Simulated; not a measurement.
# CrB3: one candidate structure, part 2 of 3

Where does CrB3 go from the start given, TiAl3 (D0_22) type (I4/mmm, No. 139)?

DFT PBE, scalar-relativistic, plane waves, PAW.

## (3) Coarse relaxation

input.yaml reads:

```yaml
crystal:
  lattice:
    - [-1.5183946663, 1.5183946663, 3.3917387351]
    - [1.5183946663, -1.5183946663, 3.3917387351]
    - [1.5183946663, 1.5183946663, -3.3917387351]
  atoms:
    - { symbol: Cr, position: [0.0, 0.0, 0.0], spin: 0.58 }
    - { symbol: B, position: [0.5, 0.5, 0.0] }
    - { symbol: B, position: [0.25, 0.75, 0.5] }
    - { symbol: B, position: [0.75, 0.25, 0.5] }
basis:
  ecutwfc: 420
kpoints:
  mp_grid: { grid: [8, 8, 8] }
hamiltonian:
  xc: pbe
scf:
  occupations: { method: gaussian, width: 0.1 }
  lower_state_search: "off"
output:
  forces: true
  stress: true
  eigenvalues: true
  populations: true
magnetization:
  spin_polarized: true
relax:
  adjacent_minimum: "off"
  f_tol: 0.04
  max_steps: 70
  cell: { stress_tol: 0.4 }
```

The run is started by

```console
$ dft run input.yaml --threads 1 --pin off --max-ram 2560MiB --backend cpu --events-out ev --progress --plain --runs-dir out
```

The program printed:

```text
Warning: RAYON_NUM_THREADS=1 ignored (pool sized by the plan → 1); use --threads N
Engine: dft, x86_64-unknown-linux-gnu
Pseudopotentials: kind: paw
Pseudopotential: Cr, paw, valence charge 14, recommended cutoff 420 eV (normal), Cr.paw
Pseudopotential: B, paw, valence charge 3, recommended cutoff 420 eV (normal), B.paw
Functional definition: PBE
  parameter kappa = 0.804
  parameter beta = 0.06672455060314922
  exchange = pbe_x(kappa = kappa, mu = beta*pi^2/3)
  correlation = pbe_c(beta = beta)
Crystal: 4 atoms, lattice volume = 31.279 Å³
Basis set: ecut = 420 eV, 607 PW (Γ), exchange–correlation on 54×54×54 points (8 copies of the dense FFT grid, shifted against one another)
Bands: 16, of which v1, the nominal top of the filled ones, is band 12 counted from 1 (11 counted from 0)
Symmetry: 16 space group operations
Space group: I4/mmm (ITA 139), of the structure as read, at distance tolerance 3.2e-5 Å
Magnetic group: BNS 139.531 (UNI 1191), of the structure as read, at distance tolerance 3.2e-5 Å
k-points: 59 of 512
Non-local potential: Cr, projectors of the file, l = 0: 3, l = 1: 2, l = 2: 3, l = 3: 1
Non-local potential: B, projectors of the file, l = 0: 2, l = 1: 2, l = 2: 1
PAW form: soft (Blöchl's): semilocal exchange-correlation on the pseudo side does not see the compensation charge
PAW one-centre angular grid: Cr, 590 points (default); XC on 64 Gauss nodes
PAW one-centre angular grid: B, 110 points (default); XC on 64 Gauss nodes
Initial density: superposition of atomic densities (chi_scale 0.1, normalization cell)
Starting moments: Σ|m| = 0.58 μB on 1 of 4 sites
Initial wavefunctions: pseudopotential atomic-orbital guess
Functional: x = pbe(κ = 0.804, μ = 0.2195149727645171), c = pbe(β = 0.06672455060314922)
SCF iter   1: F=—  HF=-3848.278249 eV  |F-HF|=—  |Δ(HF+E_count)|=         —  Δρ=1.64e-1 (↑1.64e-1 ↓1.16e-1)  dr2=2.88e1  dr2_m=1.90e-1  M=0.204 μB ∫|m|=0.212 μB  β_m=0.30  ethr=3.10e-3  ⟨swp⟩=4.3  Hψ=8091  notcnv=0
preconditioner: auto → Kerker (q_TF=auto, 2.592 Å⁻¹)  [metal: Δε(μ)=0.013 eV  Ē_g=8.991 eV  σ=0.100 eV  W_gap=0.07  n_scr=10 (ndim 8)  ℏωp=25.7 eV  f_vac=0.000  D(μ)=2.00/eV (n_scr^D=14)]
spin=Collinear: Kerker preconditioning applied to the charge; magnetization (m = ρ↑ − ρ↓) channel mixes plain (no charge-response kernel on spin).
SCF iter   2: F=—  HF=-3844.355799 eV  |F-HF|=—  |Δ(HF+E_count)|=    3.92e0  Δρ=2.74e-2 (↑1.99e-2 ↓2.74e-2)  dr2=2.64e-1  dr2_m=1.36e-2  M=0.342 μB ∫|m|=0.376 μB  β_m=0.30  ethr=3.10e-3  ⟨swp⟩=3.1  Hψ=5234  notcnv=0  defer=25
SCF iter   3: F=—  HF=-3844.278112 eV  |F-HF|=—  |Δ(HF+E_count)|=   7.77e-2  Δρ=1.71e-2 (↑1.71e-2 ↓1.66e-2)  dr2=1.80e-1  dr2_m=1.27e-2  M=0.319 μB ∫|m|=0.344 μB  β_m=0.30  ethr=1.15e-3  ⟨swp⟩=2.5  Hψ=3843  notcnv=0  defer=13
SCF iter   4: F=—  HF=-3844.281786 eV  |F-HF|=—  |Δ(HF+E_count)|=   3.67e-3  Δρ=1.33e-2 (↑1.33e-2 ↓1.25e-2)  dr2=2.48e-1  dr2_m=3.76e-3  M=0.389 μB ∫|m|=0.413 μB  β_m=1.00  ethr=7.80e-4  ⟨swp⟩=2.8  Hψ=3643  notcnv=0  defer=13
SCF iter   5: F=—  HF=-3844.253991 eV  |F-HF|=—  |Δ(HF+E_count)|=   2.78e-2  Δρ=2.12e-3 (↑2.12e-3 ↓1.65e-3)  dr2=3.66e-3  dr2_m=8.82e-5  M=0.388 μB ∫|m|=0.412 μB  β_m=1.00  ethr=7.80e-4  ⟨swp⟩=2.1  Hψ=2995  notcnv=0  defer=10
SCF iter   6: F=—  HF=-3844.248328 eV  |F-HF|=—  |Δ(HF+E_count)|=   5.66e-3  Δρ=1.36e-3 (↑1.16e-3 ↓1.36e-3)  dr2=1.53e-3  dr2_m=1.75e-5  M=0.396 μB ∫|m|=0.416 μB  β_m=1.00  ethr=1.59e-5  ⟨swp⟩=2.0  Hψ=3995  notcnv=0  defer=14
SCF iter   7: F=—  HF=-3844.249272 eV  |F-HF|=—  |Δ(HF+E_count)|=   9.44e-4  Δρ=1.06e-3 (↑5.67e-4 ↓1.06e-3)  dr2=2.12e-4  dr2_m=1.35e-4  M=0.408 μB ∫|m|=0.427 μB  β_m=1.00  ethr=6.66e-6  ⟨swp⟩=1.3  Hψ=1924  notcnv=0  defer=14
SCF iter   8: F=—  HF=-3844.249962 eV  |F-HF|=—  |Δ(HF+E_count)|=   6.90e-4  Δρ=8.84e-4 (↑6.14e-4 ↓8.84e-4)  dr2=1.35e-4  dr2_m=1.36e-4  M=0.420 μB ∫|m|=0.439 μB  β_m=1.00  ethr=9.22e-7  ⟨swp⟩=2.0  Hψ=3141  notcnv=0  defer=14
SCF iter   9: F=—  HF=-3844.250341 eV  |F-HF|=—  |Δ(HF+E_count)|=   3.79e-4  Δρ=1.10e-3 (↑1.10e-3 ↓5.18e-4)  dr2=1.09e-4  dr2_m=1.82e-4  M=0.434 μB ∫|m|=0.452 μB  β_m=1.00  ethr=5.85e-7  ⟨swp⟩=2.0  Hψ=3202  notcnv=0  defer=14
SCF iter  10: F=—  HF=-3844.250642 eV  |F-HF|=—  |Δ(HF+E_count)|=   3.01e-4  Δρ=8.76e-4 (↑8.76e-4 ↓4.78e-4)  dr2=5.28e-5  dr2_m=1.28e-4  M=0.445 μB ∫|m|=0.464 μB  β_m=1.00  ethr=4.76e-7  ⟨swp⟩=2.4  Hψ=2995  notcnv=0  defer=14
SCF iter  11: F=—  HF=-3844.250939 eV  |F-HF|=—  |Δ(HF+E_count)|=   2.97e-4  Δρ=6.23e-4 (↑6.23e-4 ↓5.34e-4)  dr2=4.31e-6  dr2_m=9.49e-5  M=0.455 μB ∫|m|=0.474 μB  β_m=1.00  ethr=2.29e-7  ⟨swp⟩=2.4  Hψ=3272  notcnv=0  defer=14
SCF iter  12: F=—  HF=-3844.251235 eV  |F-HF|=—  |Δ(HF+E_count)|=   2.96e-4  Δρ=1.18e-3 (↑1.18e-3 ↓4.84e-4)  dr2=1.68e-4  dr2_m=1.83e-4  M=0.468 μB ∫|m|=0.488 μB  β_m=1.00  ethr=1.87e-8  ⟨swp⟩=2.1  Hψ=3287  notcnv=0  defer=14
SCF iter  13: F=—  HF=-3844.251555 eV  |F-HF|=—  |Δ(HF+E_count)|=   3.20e-4  Δρ=1.75e-3 (↑1.75e-3 ↓4.65e-4)  dr2=7.13e-4  dr2_m=2.54e-4  M=0.483 μB ∫|m|=0.503 μB  β_m=1.00  ethr=1.87e-8  ⟨swp⟩=2.1  Hψ=3292  notcnv=0  defer=14
SCF iter  14: F=—  HF=-3844.251859 eV  |F-HF|=—  |Δ(HF+E_count)|=   3.04e-4  Δρ=1.99e-3 (↑1.99e-3 ↓5.62e-4)  dr2=1.13e-3  dr2_m=2.69e-4  M=0.499 μB ∫|m|=0.519 μB  β_m=1.00  ethr=1.87e-8  ⟨swp⟩=2.1  Hψ=3295  notcnv=0  defer=14
SCF iter  15: F=—  HF=-3844.252180 eV  |F-HF|=—  |Δ(HF+E_count)|=   3.21e-4  Δρ=2.25e-3 (↑2.25e-3 ↓6.97e-4)  dr2=1.67e-3  dr2_m=2.91e-4  M=0.514 μB ∫|m|=0.536 μB  β_m=1.00  ethr=1.87e-8  ⟨swp⟩=2.2  Hψ=3297  notcnv=0  defer=14
SCF iter  16: F=—  HF=-3844.252555 eV  |F-HF|=—  |Δ(HF+E_count)|=   3.75e-4  Δρ=2.61e-3 (↑2.61e-3 ↓8.96e-4)  dr2=2.51e-3  dr2_m=3.31e-4  M=0.531 μB ∫|m|=0.553 μB  β_m=1.00  ethr=1.87e-8  ⟨swp⟩=2.2  Hψ=3309  notcnv=0  defer=14
SCF iter  17: F=—  HF=-3844.253035 eV  |F-HF|=—  |Δ(HF+E_count)|=   4.79e-4  Δρ=3.15e-3 (↑3.15e-3 ↓1.20e-3)  dr2=4.12e-3  dr2_m=3.98e-4  M=0.548 μB ∫|m|=0.572 μB  β_m=1.00  ethr=1.87e-8  ⟨swp⟩=2.2  Hψ=3307  notcnv=0  defer=14
SCF iter  18: F=—  HF=-3844.253311 eV  |F-HF|=—  |Δ(HF+E_count)|=   2.76e-4  Δρ=3.14e-3 (↑3.14e-3 ↓1.37e-3)  dr2=4.48e-3  dr2_m=3.26e-4  M=0.564 μB ∫|m|=0.589 μB  β_m=1.00  ethr=1.87e-8  ⟨swp⟩=2.2  Hψ=3311  notcnv=0  defer=14
SCF iter  19: F=—  HF=-3844.253657 eV  |F-HF|=—  |Δ(HF+E_count)|=   3.46e-4  Δρ=3.29e-3 (↑3.29e-3 ↓1.56e-3)  dr2=5.25e-3  dr2_m=3.01e-4  M=0.578 μB ∫|m|=0.604 μB  β_m=1.00  ethr=1.87e-8  ⟨swp⟩=2.2  Hψ=3322  notcnv=0  defer=14
SCF iter  20: F=—  HF=-3844.254253 eV  |F-HF|=—  |Δ(HF+E_count)|=   5.96e-4  Δρ=3.84e-3 (↑3.84e-3 ↓1.94e-3)  dr2=7.53e-3  dr2_m=3.52e-4  M=0.593 μB ∫|m|=0.621 μB  β_m=1.00  ethr=1.87e-8  ⟨swp⟩=2.2  Hψ=3303  notcnv=0  defer=15
SCF iter  21: F=—  HF=-3844.254675 eV  |F-HF|=—  |Δ(HF+E_count)|=   4.22e-4  Δρ=4.06e-3 (↑4.06e-3 ↓2.28e-3)  dr2=9.23e-3  dr2_m=3.02e-4  M=0.606 μB ∫|m|=0.636 μB  β_m=1.00  ethr=1.87e-8  ⟨swp⟩=2.2  Hψ=3298  notcnv=0  defer=15
SCF iter  22: F=—  HF=-3844.255025 eV  |F-HF|=—  |Δ(HF+E_count)|=   3.51e-4  Δρ=4.18e-3 (↑4.18e-3 ↓2.56e-3)  dr2=1.04e-2  dr2_m=2.47e-4  M=0.617 μB ∫|m|=0.649 μB  β_m=1.00  ethr=1.87e-8  ⟨swp⟩=2.2  Hψ=3290  notcnv=0  defer=15
SCF iter  23: F=—  HF=-3844.255313 eV  |F-HF|=—  |Δ(HF+E_count)|=   2.88e-4  Δρ=4.27e-3 (↑4.27e-3 ↓2.80e-3)  dr2=1.15e-2  dr2_m=2.01e-4  M=0.626 μB ∫|m|=0.659 μB  β_m=1.00  ethr=1.87e-8  ⟨swp⟩=2.1  Hψ=3300  notcnv=0  defer=16
SCF iter  24: F=—  HF=-3844.255616 eV  |F-HF|=—  |Δ(HF+E_count)|=   3.03e-4  Δρ=4.43e-3 (↑4.43e-3 ↓3.04e-3)  dr2=1.28e-2  dr2_m=1.76e-4  M=0.634 μB ∫|m|=0.669 μB  β_m=0.30  ethr=1.87e-8  ⟨swp⟩=2.1  Hψ=3284  notcnv=0  defer=17
Mixer restart at iter 24: flushing history
spin-set hold released at iteration 24 (site moments' squared step at or under half its running peak, from the soft ceiling on): the magnetisation degrees of freedom join the quasi-Newton model from the next iteration; the mixer history was flushed
SCF iter  25: F=—  HF=-3844.253880 eV  |F-HF|=—  |Δ(HF+E_count)|=   1.74e-3  Δρ=1.70e-3 (↑1.62e-3 ↓1.70e-3)  dr2=1.23e-3  dr2_m=6.07e-5  M=0.620 μB ∫|m|=0.655 μB  β_m=0.32  ethr=1.87e-8  ⟨swp⟩=3.3  Hψ=4526  notcnv=0  defer=17
SCF iter  26: F=—  HF=-3844.253644 eV  |F-HF|=—  |Δ(HF+E_count)|=   2.36e-4  Δρ=1.18e-3 (↑7.49e-4 ↓1.18e-3)  dr2=4.45e-4  dr2_m=2.13e-5  M=0.621 μB ∫|m|=0.657 μB  β_m=0.45  ethr=1.87e-8  ⟨swp⟩=2.8  Hψ=3666  notcnv=0  defer=16
SCF iter  27: F=—  HF=-3844.253626 eV  |F-HF|=—  |Δ(HF+E_count)|=   1.85e-5  Δρ=4.36e-4 (↑4.36e-4 ↓3.49e-4)  dr2=2.31e-5  dr2_m=3.41e-5  M=0.617 μB ∫|m|=0.653 μB  β_m=0.73  ethr=1.87e-8  ⟨swp⟩=2.4  Hψ=3324  notcnv=0  defer=16
SCF iter  28: F=—  HF=-3844.253665 eV  |F-HF|=—  |Δ(HF+E_count)|=   3.88e-5  Δρ=2.29e-4 (↑2.29e-4 ↓6.77e-5)  dr2=7.02e-6  dr2_m=5.98e-6  M=0.615 μB ∫|m|=0.650 μB  β_m=0.86  ethr=1.87e-8  ⟨swp⟩=2.1  Hψ=3315  notcnv=0  defer=16
SCF iter  29: F=—  HF=-3844.253670 eV  |F-HF|=—  |Δ(HF+E_count)|=   4.96e-6  Δρ=7.35e-5 (↑7.35e-5 ↓5.81e-5)  dr2=2.53e-7  dr2_m=1.12e-6  M=0.613 μB ∫|m|=0.648 μB  β_m=0.93  ethr=1.87e-8  ⟨swp⟩=2.0  Hψ=3187  notcnv=0  defer=16
SCF iter  30: F=—  HF=-3844.253670 eV  |F-HF|=—  |Δ(HF+E_count)|=   7.07e-7  Δρ=4.30e-5 (↑4.30e-5 ↓7.34e-6)  dr2=5.96e-7  dr2_m=1.23e-7  M=0.612 μB ∫|m|=0.646 μB  β_m=0.97  ethr=1.10e-9  ⟨swp⟩=2.1  Hψ=3276  notcnv=0  defer=16
SCF iter  31: F=—  HF=-3844.253670 eV  |F-HF|=—  |Δ(HF+E_count)|=   4.04e-8  Δρ=1.62e-5 (↑1.62e-5 ↓4.78e-6)  dr2=1.28e-7  dr2_m=1.25e-8  M=0.612 μB ∫|m|=0.646 μB  β_m=0.98  ethr=1.10e-9  ⟨swp⟩=2.0  Hψ=2769  notcnv=0  defer=16
iter 32 did not close the SCF: its close was put off until two iterations running show no level that it waits for move by more than its bar (scf_convergence_deferred on its scf_iter line)
SCF iter  32: F=-3844.253670 eV  HF=-3844.253670 eV  |F-HF|=1.12e-8  |Δ(HF+E_count)|=   9.66e-9  Δρ=3.91e-6 (↑3.91e-6 ↓2.23e-6)  dr2=1.26e-8  dr2_m=3.39e-10  M=0.612 μB ∫|m|=0.646 μB  β_m=0.99  ethr=4.35e-10  ⟨swp⟩=3.8  Hψ=5541  notcnv=0
iter 33 did not close the SCF: its close was put off until two iterations running show no level that it waits for move by more than its bar (scf_convergence_deferred on its scf_iter line)
SCF iter  33: F=-3844.253670 eV  HF=-3844.253670 eV  |F-HF|=7.00e-11  |Δ(HF+E_count)|=   1.13e-9  Δρ=3.52e-7 (↑1.86e-7 ↓3.52e-7)  dr2=6.52e-11  dr2_m=1.03e-11  M=0.612 μB ∫|m|=0.646 μB  β_m=0.97  ethr=5.47e-11  ⟨swp⟩=1.6  Hψ=4496  notcnv=0
SCF iter  34: F=-3844.253670 eV  HF=-3844.253670 eV  |F-HF|=4.55e-13  |Δ(HF+E_count)|=  5.91e-12  Δρ=6.46e-8 (↑6.46e-8 ↓5.75e-8)  dr2=1.70e-12  dr2_m=5.90e-13  M=0.612 μB ∫|m|=0.646 μB  ethr=1.00e-12  ⟨swp⟩=1.0  Hψ=4639  notcnv=0
SCF 1 converged in 34 iterations: F = -3844.253670 eV  dr2 = 1.70e-12
relax step   1: F+E_penalty+E_count = -3844.25367039 eV  Δ(F+E_penalty+E_count) = +0.000e0 eV  max|allowed force component| = 1.561e-17 eV/Å  Δτ_max = 0.0000 Å  P = -23.075 GPa  Ω = 31.279 Å³  (34 SCF iters, dr2 threshold 1.00e-7 eV, accepted)
[... 26 lines left out ...]
relax step   2: F+E_penalty+E_count = -3844.49231379 eV  Δ(F+E_penalty+E_count) = -2.386e-1 eV  max|allowed force component| = 2.429e-17 eV/Å  Δτ_max = 0.0000 Å  P = -10.808 GPa  Ω = 29.506 Å³  energy of the carried Pulay correction = +2.914e-3 eV  (14 SCF iters, dr2 threshold 4.00e-7 eV, accepted)
[... 19 lines left out ...]
relax step   3: F+E_penalty+E_count = -3844.53276587 eV  Δ(F+E_penalty+E_count) = -4.045e-2 eV  max|allowed force component| = 3.296e-17 eV/Å  Δτ_max = 0.0000 Å  P = +5.113 GPa  Ω = 28.014 Å³  energy of the carried Pulay correction = +5.529e-3 eV  (10 SCF iters, dr2 threshold 4.00e-7 eV, accepted)
[... 19 lines left out ...]
relax step   4: F+E_penalty+E_count = -3844.54618263 eV  Δ(F+E_penalty+E_count) = -1.342e-2 eV  max|allowed force component| = 2.082e-17 eV/Å  Δτ_max = 0.0000 Å  P = -0.439 GPa  Ω = 28.471 Å³  energy of the carried Pulay correction = +4.705e-3 eV  (10 SCF iters, dr2 threshold 4.00e-7 eV, accepted)
[... 17 lines left out ...]
relax step   5: F+E_penalty+E_count = -3844.54638651 eV  Δ(F+E_penalty+E_count) = -2.039e-4 eV  max|allowed force component| = 4.337e-17 eV/Å  Δτ_max = 0.0000 Å  P = +0.001 GPa  Ω = 28.433 Å³  energy of the carried Pulay correction = +4.772e-3 eV  (8 SCF iters, dr2 threshold 4.00e-7 eV, accepted)
[... 12 lines left out ...]
relax step   6: F+E_penalty+E_count = -3844.54287234 eV  Δ(F+E_penalty+E_count) = +3.514e-3 eV  max|allowed force component| = 3.469e-17 eV/Å  Δτ_max = 0.0000 Å  P = -0.104 GPa  Ω = 28.433 Å³  stress off target by 1.32e-1 GPa  SCF on the basis re-selected at this cell (its energy is not comparable with the rows above)  (6 SCF iters)
basis re-selected at this cell: Δ(F+E_penalty+E_count) = +3.514e-3 eV, ΔP = -0.106 GPa vs the last step (what re-selecting the basis moved, of the pressure what is left beyond the Pulay correction that the steps carried, after the strain that the cell walked since its last selection, with what the two solves' SCF thresholds leave and, on support functions, any second-order correction that the steps lacked; it is no measure of the basis error at this ecutwfc). This SCF's stress stands 1.32e-1 GPa from its target on what of the cell is left free (relax.cell.stress_tol is 4.00e-1 GPa) and its largest allowed force component is 3.47e-17 eV/Å (relax.f_tol is 4.00e-2 eV/Å): within both
SCF converged after 6 iterations
Magnetization: 0.0000 μB (11.5000 up, 11.5000 down)
Absolute magnetization: 0.0000 μB (∫|ρ↑−ρ↓|, with the PAW one-centre terms)
Spin contamination: 0.0000 ħ² per cell (⟨S²⟩ above its minimum at these occupations)
Per-site moments (μB) at R_I (Å): [(1.14655291271182e-5, 0.844554176223877), (3.605919520982918e-7, 0.844554176223877), (5.244599338785556e-8, 0.8445541762238767), (5.244599337940341e-8, 0.8445541762238767)]
Free energy (F): -3844.542872 eV
Harris-Foulkes:  -3844.542872 eV  (|F-HF|=2.18e-11)
Internal energy: -3844.532109 eV  (E = F + TS)
E sigma→0 (E₀):  -3844.537491 eV
Entropy (-TS):   -0.010763 eV (-2.691 meV/atom)
Fermi energy:    17.122858 eV
--- Per-component energies (eV) ---
  E_band       = -106.198758
  E_kinetic    = 491.859662
  E_local      = -1577.216771  (includes V_loc(G=0)·N_el)
  E_nonlocal   = 113.675787
  E_hartree    = 705.677880
  E_xc         = -238.378761
  E_vxc        = -295.978568  (∫ρ·V_xc dr)
  E_paw        = -1431.974687  (= ΣΔE_a)
  E_vpaw       = -249.894778  (= ΣTr[D̂ρ^β])
  E_aug_tail   = 0.000407  (compensation charges beyond the density's cutoff)
  E_ewald      = -1908.175626
  E_smearing   = -0.010763  (= −TS)
  E_closure    = 0.000000  (closes the sum)
  Σ components = -3844.542872   (vs F -3844.542872, Δ=0.00e0)
--- Forces (eV/Å), atoms counted from 1 ---
  atom   1  Cr     0.00000000     0.00000000     0.00000000
  atom   2  B     -0.00000000     0.00000000    -0.00000000
  atom   3  B     -0.00000000    -0.00000000     0.00000000
  atom   4  B      0.00000000     0.00000000     0.00000000
  max |Σ_I F_I| component: 2.96e-30 eV/Å
--- Stress (GPa, compression-positive) ---
       -0.132080      -0.000000      -0.000000
       -0.000000      -0.132080       0.000000
        0.000000      -0.000000      -0.048386
  P = ⅓ Tr σ = -0.1042 GPa (-1.042 kbar)
--- Band table (eV; the first three rows and the last of 118) ---
  k-point 0 ↑: bands = ["-55.0591", "-26.5075", "-26.5075", "-26.3597", "1.0619", "10.4763", "10.9017", "12.4472", "12.6455", "12.6455", "16.3574", "17.8174", "17.8174", "19.9360", "19.9360", "20.2952"]
  k-point 1 ↑: bands = ["-55.0545", "-26.5313", "-26.5310", "-26.3546", "1.5573", "10.0765", "11.2684", "11.9603", "12.0845", "13.0180", "14.2028", "18.2744", "18.5801", "19.3577", "19.8123", "21.3635"]
  k-point 2 ↑: bands = ["-55.0432", "-26.5889", "-26.5877", "-26.3425", "2.9694", "9.5404", "10.7516", "11.5533", "11.6701", "12.2777", "13.1291", "18.2892", "18.4323", "19.8769", "20.1544", "20.4515"]
  k-point 58 ↓: bands = ["-55.0585", "-26.5100", "-26.5100", "-26.3780", "3.3260", "4.4611", "12.4052", "13.3795", "13.3795", "14.7436", "16.1231", "16.1231", "16.4176", "21.3421", "21.3421", "21.5995"]
--- Relaxed structure (5 steps of the walk, 5 accepted, 1 SCFs on fresh bases) ---
  F+E_penalty+E_count = -3844.54287234 eV   max|allowed force component| = 3.469e-17 eV/Å   (the final SCF, on the basis selected at the relaxed cell)
  cell:  # Å, volume = 28.4332 Å³
    - [-1.4477332971813863, 1.4477332971813863, 3.3914766635471505]
    - [1.4477332971813863, -1.4477332971813863, 3.3914766635471505]
    - [1.4477332971813863, 1.4477332971813863, -3.3914766635471505]
  atoms:
    - { symbol: Cr, position: [-5.556158179341188e-35, 4.6121182796372e-34, 4.553353437840884e-34] }
    - { symbol: B, position: [0.5, 0.5, 2.9333314855713506e-34] }
    - { symbol: B, position: [0.24999999999999997, 0.7500000000000001, 0.5000000000000001] }
    - { symbol: B, position: [0.7500000000000001, 0.24999999999999997, 0.5000000000000001] }
--- Löwdin populations: 4 sites ---
  site symbol       q [e]    m [muB]
     0     Cr     13.5972     0.0000
     1      B      3.0888     0.0000
     2      B      3.1246     0.0000
     3      B      3.1246     0.0000
  spilling = 0.002824 (of n_electrons = 23.000000)
```

It took 20 s on 1 thread of Intel Xeon 6975P-C (Granite Rapids), shared host; peak memory 0.41 GiB.

The steps of the relaxation:

| step | E - E(step 1) (eV/cell) | largest force component (eV/Å) | pressure (GPa) | volume (Å³) |
| --- | --- | --- | --- | --- |
| 1 | 0.0000 | 0.0000 | -23.08 | 31.28 |
| 2 | -0.2386 | 0.0000 | -10.81 | 29.51 |
| 3 | -0.2791 | 0.0000 | 5.11 | 28.01 |
| 4 | -0.2925 | 0.0000 | -0.44 | 28.47 |
| 5 | -0.2927 | 0.0000 | 0.00 | 28.43 |
| 6 | -0.2892 | 0.0000 | -0.10 | 28.43 |

Step 1 is the start. Step 6 repeats the geometry before it on a plane-wave basis chosen anew for that cell, so its energy need not be comparable with the rows above.

Lengths and angles in the start's conventional setting:

|  | before | after | change |
| --- | --- | --- | --- |
| a (Å) | 3.037 | 2.895 | -4.7 % |
| b (Å) | 3.037 | 2.895 | -4.7 % |
| c (Å) | 6.783 | 6.783 | 0.0 % |
| volume (Å³/atom) | 7.82 | 7.11 | -9.1 % |
| shortest distance (Å) | 2.147 | 2.047 | -4.7 % |
| space group (0.01 Å) | I4/mmm | I4/mmm | same |

The run keeps the 16 symmetry operations of the start, so it could not have lowered the symmetry.

By site:

```
atom  Löwdin electrons
 Cr1             13.60
  B2              3.09
  B3              3.12
  B4              3.12
```

(Part 2 of 3 ends here.)
